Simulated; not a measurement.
# Ba4ScReWO12: the cost of one run

Method: DFT PBE+U, scalar-relativistic, plane waves, PAW.

1 further run of the same task is left out (it didn't finish).

## Step 1: The system as given

The structure is trigonal, space group R3m (No. 160). Conventional cell: a = 5.846 Å, b = 5.846 Å, c = 28.334 Å, α = 90.00°, β = 90.00°, γ = 120.00°. Around Ba (site symmetry 3m) lie 12 O at 2.87 to 2.93 Å. Around Ba (site symmetry 3m) lie 12 O at 2.81 to 2.95 Å. Ba (site symmetry 3m) is surrounded by 12 O at 2.94 to 3.06 Å. Ba (site symmetry 3m) has 12 O at 2.81 to 3.13 Å as nearest neighbours. Sc (site symmetry 3m) is surrounded by 6 O at 2.09 to 2.20 Å. Around Re (site symmetry 3m) lie 6 O at 1.84 to 1.99 Å. W (site symmetry 3m) is surrounded by 6 O at 1.88 to 2.07 Å. O (site symmetry m) has 1 W at 1.88 Å as nearest neighbours. Only part of the 11 independent sites is listed.

Coordinates:

```
Ba Sc Re W O
1.0
    -2.92324    5.06320    0.00000
    -5.84648    0.00000    0.00000
    -2.92324    1.68773    9.44481
Ba Sc Re W O
4 1 1 1 12
Direct
  0.70810 0.70810 0.87571
  0.28934 0.28934 0.13199
  0.86897 0.86897 0.39308
  0.13473 0.13473 0.59581
  0.99841 0.99841 0.00478
  0.41954 0.41954 0.74137
  0.57937 0.57937 0.26189
  0.86494 0.38564 0.36378
  0.38564 0.38564 0.36378
  0.38564 0.86494 0.36378
  0.14361 0.60849 0.63940
  0.60849 0.60849 0.63940
  0.60849 0.14361 0.63940
  0.69121 0.22010 0.86859
  0.22010 0.22010 0.86859
  0.22010 0.69121 0.86859
  0.30334 0.78499 0.12668
  0.78499 0.78499 0.12668
  0.78499 0.30334 0.12668
```

The structure comes from the Materials Project (structure only).

## Step 2: Ground state at the listed geometry

Contents of input.yaml:

```yaml
crystal:
  lattice:
    - [-2.9232391607, 5.0631987489, 0.0]
    - [-5.8464783214, 0.0, 0.0]
    - [-2.9232391607, 1.6877329163, 9.4448148354]
  atoms:
    - { symbol: Ba, position: [0.708096, 0.708096, 0.875712] }
    - { symbol: Ba, position: [0.289337, 0.289337, 0.131989] }
    - { symbol: Ba, position: [0.868973, 0.868973, 0.393081] }
    - { symbol: Ba, position: [0.13473, 0.13473, 0.59581] }
    - { symbol: Sc, position: [0.998408, 0.998408, 0.004776] }
    - { symbol: Re, position: [0.419543, 0.419543, 0.741371] }
    - { symbol: W, position: [0.579369, 0.579369, 0.261893] }
    - { symbol: O, position: [0.864937, 0.385643, 0.363777] }
    - { symbol: O, position: [0.385643, 0.385643, 0.363777] }
    - { symbol: O, position: [0.385643, 0.864937, 0.363777] }
    - { symbol: O, position: [0.143614, 0.608492, 0.639402] }
    - { symbol: O, position: [0.608492, 0.608492, 0.639402] }
    - { symbol: O, position: [0.608492, 0.143614, 0.639402] }
    - { symbol: O, position: [0.691212, 0.220098, 0.868592] }
    - { symbol: O, position: [0.220098, 0.220098, 0.868592] }
    - { symbol: O, position: [0.220098, 0.691212, 0.868592] }
    - { symbol: O, position: [0.303335, 0.78499, 0.126685] }
    - { symbol: O, position: [0.78499, 0.78499, 0.126685] }
    - { symbol: O, position: [0.78499, 0.303335, 0.126685] }
basis:
  ecutwfc: 420
  fft_grid_basis: typed
kpoints:
  mp_grid: { grid: [6, 6, 6] }
hamiltonian:
  xc: pbe
  hubbard: { sites: [{ species: W, l: d, u_eff: 6.2 }] }
  pseudopotentials: { kind: paw }
scf:
  occupations: { method: gaussian, width: 0.05 }
output:
  forces: true
  stress: true
  eigenvalues: true
  bader: true
  write_density: true
  volumetric_format: npy
  elf: true
```

Launch:

```
$ dft run input.yaml --threads 4 --pin off --max-ram 8192MiB --backend cpu --events-out ev --progress --plain --runs-dir out
```

Q: Estimate wall time and peak memory on 4 threads of Arm Neoverse N1, shared host.

About 2.3 min, with a peak of 1.6 GiB.
